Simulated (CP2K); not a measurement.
# WS: equation of state with LDA

The system is WS.

```xyz
2
Lattice="3.0079 0.0000 0.0000 0.0000 3.0079 0.0000 0.0000 0.0000 3.0079" Properties=species:S:1:pos:R:3 pbc="T T T"
W     1.5039    1.5039    1.5039
S     0.0000    0.0000    0.0000
```

The cell was built by a generator and needn't be a form met in nature.

```
Program             : CP2K 2026.2
Task                : equation of state
Functional          : LDA
Potentials or basis : GTH_POTENTIALS W GTH-PADE-q14, S GTH-PADE-q6; TZVP-MOLOPT-PBE-GTH basis
Density cutoff      : 6123 eV
k mesh              : 9 × 9 × 9
Occupations         : fermi-dirac, width 0.0259 eV
Spin                : no spin polarisation
```

The equilibrium volume is 12.13 Å³/atom (rough: see the caveat). The bulk modulus is 485 GPa (rough).

Energy against volume, from the lowest point:
```csv
volume (Å³/atom),energy (meV/atom)
12.790,0.00
13.063,46.01
13.335,104.44
13.607,174.43
13.879,254.23
14.151,342.76
14.423,439.71
```

All runs of the series together: 5.8 min on 1 thread of Arm Neoverse V2 (shared host).

Caveat: the minimum lies near or beyond the end of the volumes run; the basis of atomic orbitals isn't converged, which shifts pressures, moduli and gaps. The run has no spin-orbit coupling, so splittings on W are missing.
